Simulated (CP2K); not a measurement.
# CH3AlO2 (SMILES O=C[O][AlH2]): a chain of runs, part 2 of 2

CP2K 2026.2. The steps go on from the part before.

### 5 A geometry optimisation at PM3 (held atoms (6, 4), held value 2.6739 angstrom, restraint k 0.5 a.u.) (run 4)

Input file molecule.xyz:

```xyz
7

O      0.545768    -3.318542     0.067411
C      0.732228    -2.162312     0.264321
O     -0.074642    -1.185172    -0.136679
Al    -1.194502    -0.083062    -0.709059
H      1.610088    -1.769572     0.810851
H     -0.630790     2.476880    -0.181170
H     -2.437702    -0.540952    -1.473099
```

Input file gas.inp:

```
&force_eval
   method Quickstep
   &dft
      &qs
         method PM3
         eps_default 1.0E-10
         &se
            &coulomb
               cutoff [angstrom] 50
               rc_range [angstrom] 0
            &end coulomb
            &exchange
               cutoff [angstrom] 50
               rc_range [angstrom] 0
            &end exchange
         &end se
      &end qs
      &poisson
         periodic NONE
         poisson_solver ANALYTIC
      &end poisson
      &scf
         scf_guess ATOMIC
         eps_scf 1.0E-07
         max_scf 150
         added_mos 2
         &diagonalization
            algorithm STANDARD
         &end diagonalization
         &mixing
            method DIRECT_P_MIXING
            alpha 0.4
         &end mixing
      &end scf
      &print
         &moments
            periodic F
            reference COM
            max_moment 1
         &end moments
         &mulliken OFF
         &end mulliken
         &hirshfeld OFF
         &end hirshfeld
      &end print
   &end dft
   &subsys
      &cell
         abc 16 17.8 14.3
         periodic NONE
      &end cell
      &topology
         coord_file_name molecule.xyz
         coord_file_format XYZ
         &center_coordinates
         &end center_coordinates
      &end topology
      &colvar
         &distance
            atoms 6 4
         &end distance
      &end colvar
   &end subsys
&end force_eval

&motion
   &geo_opt
      optimizer BFGS
      max_iter 100
      max_force 0.001
      rms_force 6.7E-04
   &end geo_opt
   &constraint
      &collective
         colvar 1
         intermolecular T
         target [angstrom] 2.6739
         &restraint
            k 0.5
         &end restraint
      &end collective
   &end constraint
   &print
      &trajectory
         &each
            geo_opt 1
         &end each
      &end trajectory
      &forces ON
         &each
            geo_opt 1
         &end each
      &end forces
      &restart OFF
      &end restart
      &restart_history OFF
      &end restart_history
   &end print
&end motion

&global
   project gas
   run_type GEO_OPT
   print_level LOW
&end global
```

On the command line:

```console
$ OMP_NUM_THREADS=1 cp2k.psmp -i gas.inp -o gas.out
```

What it wrote:

```text
CP2K| version string:                                       CP2K version 2026.2
[...]
 GLOBAL| Method name                                                        CP2K
[...]
 GLOBAL| Run type                                                        GEO_OPT
[...]
                             - Atoms:                                          7
[...]
                             - Spherical basis functions:                     19
[...]
 Number of electrons:                                                         22
[...]
     1 P_Mix/Diag. 0.40E+00    0.0     0.77365402       -24.5380955309 -2.45E+01
[...]
  *** SCF run converged in    23 steps ***
[...]
 ENERGY| Total FORCE_EVAL ( QS ) energy [hartree]            -29.314052329692018
[...]
 OPT| Step number                                                              0
[...]
 OPT| Total energy [hartree]                                      -29.3140523297
[...]
 OPT| Step number                                                             32
[...]
 OPT| Total energy [hartree]                                      -29.3677781998
[...]
 OPT| Step number                                                             33
[...]
 OPT| Total energy [hartree]                                      -29.3677786657
[...]
 ***                    GEOMETRY OPTIMIZATION COMPLETED                      ***
[...]
    15 DIIS/Diag.  0.99E-07    0.0     0.00000008       -29.3692637148 -4.62E-14
  *** SCF run converged in    15 steps ***
  Core-core repulsion energy [eV]:                           1199.65231641004766
  Core Hamiltonian energy [eV]:                             -1295.66764909142489
  Two-electron integral energy [eV]:                        -1406.32595169224510
  Electronic energy [eV]:                                   -1998.83062493754733
  Total energy [eV]:                                         -799.17830852749989
  Atomic reference energy [eV]:                               798.80007365896984
  Heat of formation [kcal/mol]:                                -8.72230396849601
[...]
 SE_DIPOLE| Moment [Debye]         -1.74003996       0.36363239      -0.97249163
 SE_DIPOLE| Derivative [a.u.]       0.00000000       0.00000000       0.00000000
 ENERGY| Total FORCE_EVAL ( QS ) energy [hartree]            -29.367778665672379
[...]
```

Run time: 2.1 s. Hardware: 1 thread of Intel Xeon Platinum 8375C at 2.90GHz (Ice Lake), shared host; peak memory 0.19 GiB.

The path in brief:

```csv
step,energy from the first frame kept (eV)
1,0.0000
3,-6.6333
5,-6.7352
7,-6.7886
9,-6.8506
11,-5.5064
13,-7.3443
15,-7.6372
17,-7.7845
19,-7.8260
21,-7.8492
23,-7.8624
25,-7.8772
27,-7.8840
29,-7.8844
31,-7.8845
33,-7.8846
34,-7.8846
```

After the run. Bond lengths: O1–C2 1.223 Å, C2–O3 1.333 Å, O3–Al4 1.742 Å, C2–H5 1.096 Å, Al4–H7 1.530 Å. Angles: O1–C2–O3 111.2°, C2–O3–Al4 112.5°, O1–C2–H5 129.9°, O3–C2–H5 118.9°, O3–Al4–H7 153.2°.

### 6 A geometry optimisation at PM3 (held atoms (6, 4), held value 3.0559 angstrom, restraint k 0.5 a.u.) (run 5)

Input file molecule.xyz:

```xyz
7

O      0.465235    -3.684262    -0.008005
C      0.651695    -2.528032     0.188905
O     -0.155175    -1.550892    -0.212095
Al    -1.275035    -0.448782    -0.784475
H      1.529555    -2.135292     0.735435
H     -0.630790     2.476880    -0.181170
H     -2.518235    -0.906672    -1.548515
```

Input file qs.inp:

```
&GLOBAL
    PROJECT_NAME qs
    RUN_TYPE GEO_OPT
    PRINT_LEVEL LOW
&END GLOBAL
&FORCE_EVAL
    METHOD QUICKSTEP
    &DFT
        CHARGE 0
        MULTIPLICITY 1
        &QS
            METHOD PM3
            EPS_DEFAULT 1.0E-10
            &SE
                &COULOMB
                    CUTOFF [angstrom] 50
                    RC_RANGE [angstrom] 0
                &END COULOMB
                &EXCHANGE
                    CUTOFF [angstrom] 50
                    RC_RANGE [angstrom] 0
                &END EXCHANGE
            &END SE
        &END QS
        &POISSON
            PERIODIC NONE
            POISSON_SOLVER ANALYTIC
        &END POISSON
        &SCF
            SCF_GUESS ATOMIC
            EPS_SCF 1.0E-07
            MAX_SCF 150
            ADDED_MOS 2
            &DIAGONALIZATION
                ALGORITHM STANDARD
            &END DIAGONALIZATION
            &MIXING
                METHOD DIRECT_P_MIXING
                ALPHA 0.4
            &END MIXING
        &END SCF
        &PRINT
            &MOMENTS
                PERIODIC F
                REFERENCE COM
                MAX_MOMENT 1
            &END MOMENTS
            &MULLIKEN OFF
            &END MULLIKEN
            &HIRSHFELD OFF
            &END HIRSHFELD
        &END PRINT
    &END DFT
    &SUBSYS
        &CELL
            ABC [angstrom] 16 18.2 14.3
            PERIODIC NONE
        &END CELL
        &TOPOLOGY
            COORD_FILE_NAME molecule.xyz
            COORD_FILE_FORMAT XYZ
            &CENTER_COORDINATES
            &END CENTER_COORDINATES
        &END TOPOLOGY
        &COLVAR
            &DISTANCE
                ATOMS 6 4
            &END DISTANCE
        &END COLVAR
    &END SUBSYS
&END FORCE_EVAL
&MOTION
    &GEO_OPT
        OPTIMIZER BFGS
        MAX_ITER 100
        MAX_FORCE 0.001
        RMS_FORCE 6.7E-04
    &END GEO_OPT
    &CONSTRAINT
        &COLLECTIVE
            COLVAR 1
            INTERMOLECULAR T
            TARGET [angstrom] 3.0559
            &RESTRAINT
                K 0.5
            &END RESTRAINT
        &END COLLECTIVE
    &END CONSTRAINT
    &PRINT
        &TRAJECTORY
            &EACH
                GEO_OPT 1
            &END EACH
        &END TRAJECTORY
        &FORCES ON
            &EACH
                GEO_OPT 1
            &END EACH
        &END FORCES
        &RESTART OFF
        &END RESTART
        &RESTART_HISTORY OFF
        &END RESTART_HISTORY
    &END PRINT
&END MOTION
```

On the command line:

```console
$ OMP_NUM_THREADS=1 cp2k.psmp -i qs.inp -o qs.out
```

What it wrote:

```text
CP2K| version string:                                       CP2K version 2026.2
[...]
 GLOBAL| Method name                                                        CP2K
[...]
 GLOBAL| Run type                                                        GEO_OPT
[...]
 GENERATE| WARNING:: No connections detected for Hydrogen - Atom Nr:         6 !
 GENERATE|  Preliminary Number of Bonds generated:                             0
 GENERATE|  Achieved consistency in connectivity generation.
[...]
                             - Atoms:                                          7
[...]
                             - Spherical basis functions:                     19
[...]
 Number of electrons:                                                         22
[...]
     1 P_Mix/Diag. 0.40E+00    0.0     0.85682913       -24.5368822905 -2.45E+01
[...]
  *** SCF run converged in    27 steps ***
[...]
 ENERGY| Total FORCE_EVAL ( QS ) energy [hartree]            -29.277210511039204
[...]
 OPT| Step number                                                              0
[...]
 OPT| Total energy [hartree]                                      -29.2772105110
[...]
 OPT| Step number                                                             83
[...]
 OPT| Total energy [hartree]                                      -29.3611691146
[...]
 OPT| Step number                                                             84
[...]
 OPT| Total energy [hartree]                                      -29.3611692697
[...]
 ***                    GEOMETRY OPTIMIZATION COMPLETED                      ***
[...]
    11 DIIS/Diag.  0.52E-07    0.0     0.00000009       -29.3621145902 -6.39E-14
  *** SCF run converged in    11 steps ***
  Core-core repulsion energy [eV]:                           1217.73419872506224
  Core Hamiltonian energy [eV]:                             -1296.11704715274141
  Two-electron integral energy [eV]:                        -1441.20184505378325
  Electronic energy [eV]:                                   -2016.71796967963314
  Total energy [eV]:                                         -798.98377095457079
  Atomic reference energy [eV]:                               798.80007365896984
  Heat of formation [kcal/mol]:                                -4.23616060742648
[...]
 SE_DIPOLE| Moment [Debye]         -2.46907250       1.13542854      -0.01795104
 SE_DIPOLE| Derivative [a.u.]       0.00000000       0.00000000       0.00000000
 ENERGY| Total FORCE_EVAL ( QS ) energy [hartree]            -29.361169269710381
[...]
```

Wall time 4.5 s (1 thread of Intel Xeon Platinum 8375C at 2.90GHz (Ice Lake), shared host); peak memory 0.18 GiB.

Step by step:

```csv
step,energy from the first frame kept (eV)
1,0.0000
5,-4.7200
9,-4.8240
13,-5.6126
17,-5.7961
21,-5.8490
25,-5.8784
29,-5.8830
33,-5.8763
37,-5.8940
41,-5.9589
45,-6.0001
49,-6.0448
53,-6.2183
57,-6.3647
61,-6.2612
65,-6.6400
69,-6.6770
73,-6.6929
77,-6.6947
81,-6.6951
85,-6.6952
```

After the run. Bond lengths: O1–C2 1.291 Å, C2–O3 1.291 Å, O1–Al4 1.864 Å, O3–Al4 1.864 Å, C2–H5 1.095 Å, Al4–H7 1.538 Å. Angles: O1–C2–O3 105.5°, C2–O1–Al4 93.8°, C2–O3–Al4 93.8°, O1–Al4–O3 66.9°, O1–C2–H5 127.2°, O3–C2–H5 127.3°, O1–Al4–H7 134.8°, O3–Al4–H7 134.9°.

### 7 A structure relaxation at PM3 (held atoms (6, 4), held value 3.8198 angstrom, restraint k 0.5 a.u.) (run 6)

Input file molecule.xyz:

```xyz
7

O      0.304190    -4.415605    -0.158816
C      0.490650    -3.259375     0.038094
O     -0.316220    -2.282235    -0.362906
Al    -1.436080    -1.180125    -0.935286
H      1.368510    -2.866635     0.584624
H     -0.630790     2.476880    -0.181170
H     -2.679280    -1.638015    -1.699326
```

Input file molecule.inp:

```
&FORCE_EVAL
   METHOD QS
   &DFT
      # Quickstep
      &QS
         METHOD PM3
         EPS_DEFAULT 1.0E-10
         &SE
            &COULOMB
               CUTOFF [angstrom] 50
               RC_RANGE [angstrom] 0
            &END COULOMB
            &EXCHANGE
               CUTOFF [angstrom] 50
               RC_RANGE [angstrom] 0
            &END EXCHANGE
         &END SE
      &END QS
      &POISSON
         PERIODIC NONE
         POISSON_SOLVER ANALYTIC
      &END POISSON
      &SCF
         SCF_GUESS ATOMIC
         EPS_SCF 1.0E-07
         MAX_SCF 150
         ADDED_MOS 2
         &DIAGONALIZATION
            ALGORITHM STANDARD
         &END DIAGONALIZATION
         &MIXING
            METHOD DIRECT_P_MIXING
            ALPHA 0.4
         &END MIXING
      &END SCF
      # extra output
      &PRINT
         &MOMENTS
            PERIODIC F
            REFERENCE COM
            MAX_MOMENT 1
         &END MOMENTS
         &MULLIKEN OFF
         &END MULLIKEN
         &HIRSHFELD OFF
         &END HIRSHFELD
      &END PRINT
   &END DFT
   # structure
   &SUBSYS
      # vacuum box
      &CELL
         ABC 16 18.9 14.3
         PERIODIC NONE
      &END CELL
      &TOPOLOGY
         COORD_FILE_NAME molecule.xyz
         COORD_FILE_FORMAT XYZ
         &CENTER_COORDINATES
         &END CENTER_COORDINATES
      &END TOPOLOGY
      &COLVAR
         &DISTANCE
            ATOMS 6 4
         &END DISTANCE
      &END COLVAR
   &END SUBSYS
&END FORCE_EVAL

# ionic moves
&MOTION
   &GEO_OPT
      OPTIMIZER BFGS
      MAX_ITER 100
      MAX_FORCE 0.001
      RMS_FORCE 6.7E-04
   &END GEO_OPT
   &CONSTRAINT
      &COLLECTIVE
         COLVAR 1
         INTERMOLECULAR T
         TARGET [angstrom] 3.8198
         &RESTRAINT
            K 0.5
         &END RESTRAINT
      &END COLLECTIVE
   &END CONSTRAINT
   # extra output
   &PRINT
      &TRAJECTORY
         &EACH
            GEO_OPT 1
         &END EACH
      &END TRAJECTORY
      &FORCES ON
         &EACH
            GEO_OPT 1
         &END EACH
      &END FORCES
      &RESTART OFF
      &END RESTART
      &RESTART_HISTORY OFF
      &END RESTART_HISTORY
   &END PRINT
&END MOTION

&GLOBAL
   PROJECT molecule
   RUN_TYPE GEO_OPT
   PRINT_LEVEL LOW
&END GLOBAL
```

On the command line:

```console
$ OMP_NUM_THREADS=1 cp2k.psmp -i molecule.inp -o molecule.out
```

What it wrote:

```text
CP2K| version string:                                       CP2K version 2026.2
 CP2K| Input file name                                              molecule.inp

[... 252 lines left out ...]
 OPT| RMS step size is converged                                              NO
[... 168 lines left out ...]
  Heat of formation [kcal/mol]:                                77.09039319248593
[... 122 lines left out ...]
 OPT| Convergence limit for RMS step size                           0.0015000000
[... 178 lines left out ...]
  Total energy [eV]:                                         -795.71051699017028
[... 120 lines left out ...]
 OPT| Maximum step size is converged                                          NO
[... 159 lines left out ...]
  *** SCF run converged in    39 steps ***
[... 130 lines left out ...]
 OPT| Convergence limit for maximum step size                       0.0030000000
[... 133 lines left out ...]
  Step     Update method      Time    Convergence         Total energy    Change
[... 30 lines left out ...]
  Total energy [eV]:                                         -791.83238617483994

  Atomic reference energy [eV]:                               798.80007365896984
  Heat of formation [kcal/mol]:                               160.67870323604706

 *******************************************************************************
 *   ___                                                                       *
 *  /   \                                                                      *
 * [ABORT]                                                                     *
 *  \___/     SCF run NOT converged. To continue the calculation regardless,   *
 *    |             please set the keyword IGNORE_CONVERGENCE_FAILURE.         *
 *  O/|                                                                        *
 * /| |                                                                        *
 * / \                                                            qs_scf.F:702 *
 *******************************************************************************

 ===== Routine Calling Stack =====

            7 scf_env_do_scf
            6 qs_energies
            5 qs_forces
            4 cp_eval_at
            3 geoopt_bfgs
            2 cp_geo_opt
            1 CP2K
```

It took 1.8 s on 1 thread of Intel Xeon Platinum 8375C at 2.90GHz (Ice Lake), shared host; peak memory 0.18 GiB.

The iterations ended before the threshold was met.

### 8 Results

The summary covers parts 1 to 2.

| quantity | value |
| --- | --- |
| run 1, PM3: total energy at the end | -29.46610 Eh |
| run 1, PM3: dipole moment | 1.70 D |
| run 1, PM3: heat of formation | -69.5 kcal/mol |
| run 2, PM3: total energy at the end | -29.47206 Eh |
| run 2, PM3: dipole moment | 2.44 D |
| run 2, PM3: heat of formation | -74.1 kcal/mol |
| run 3, PM3: total energy at the end | -29.40501 Eh |
| run 3, PM3: dipole moment | 1.93 D |
| run 3, PM3: heat of formation | -31.9 kcal/mol |
| run 4, PM3: total energy at the end | -29.36778 Eh |
| run 4, PM3: dipole moment | 2.03 D |
| run 4, PM3: heat of formation | -8.7 kcal/mol |
| run 5, PM3: total energy at the end | -29.36117 Eh |
| run 5, PM3: dipole moment | 2.72 D |
| run 5, PM3: heat of formation | -4.2 kcal/mol |
| run 6, PM3 | no result (not converged) |

What this shows: 1 of the 6 runs did not end normally.
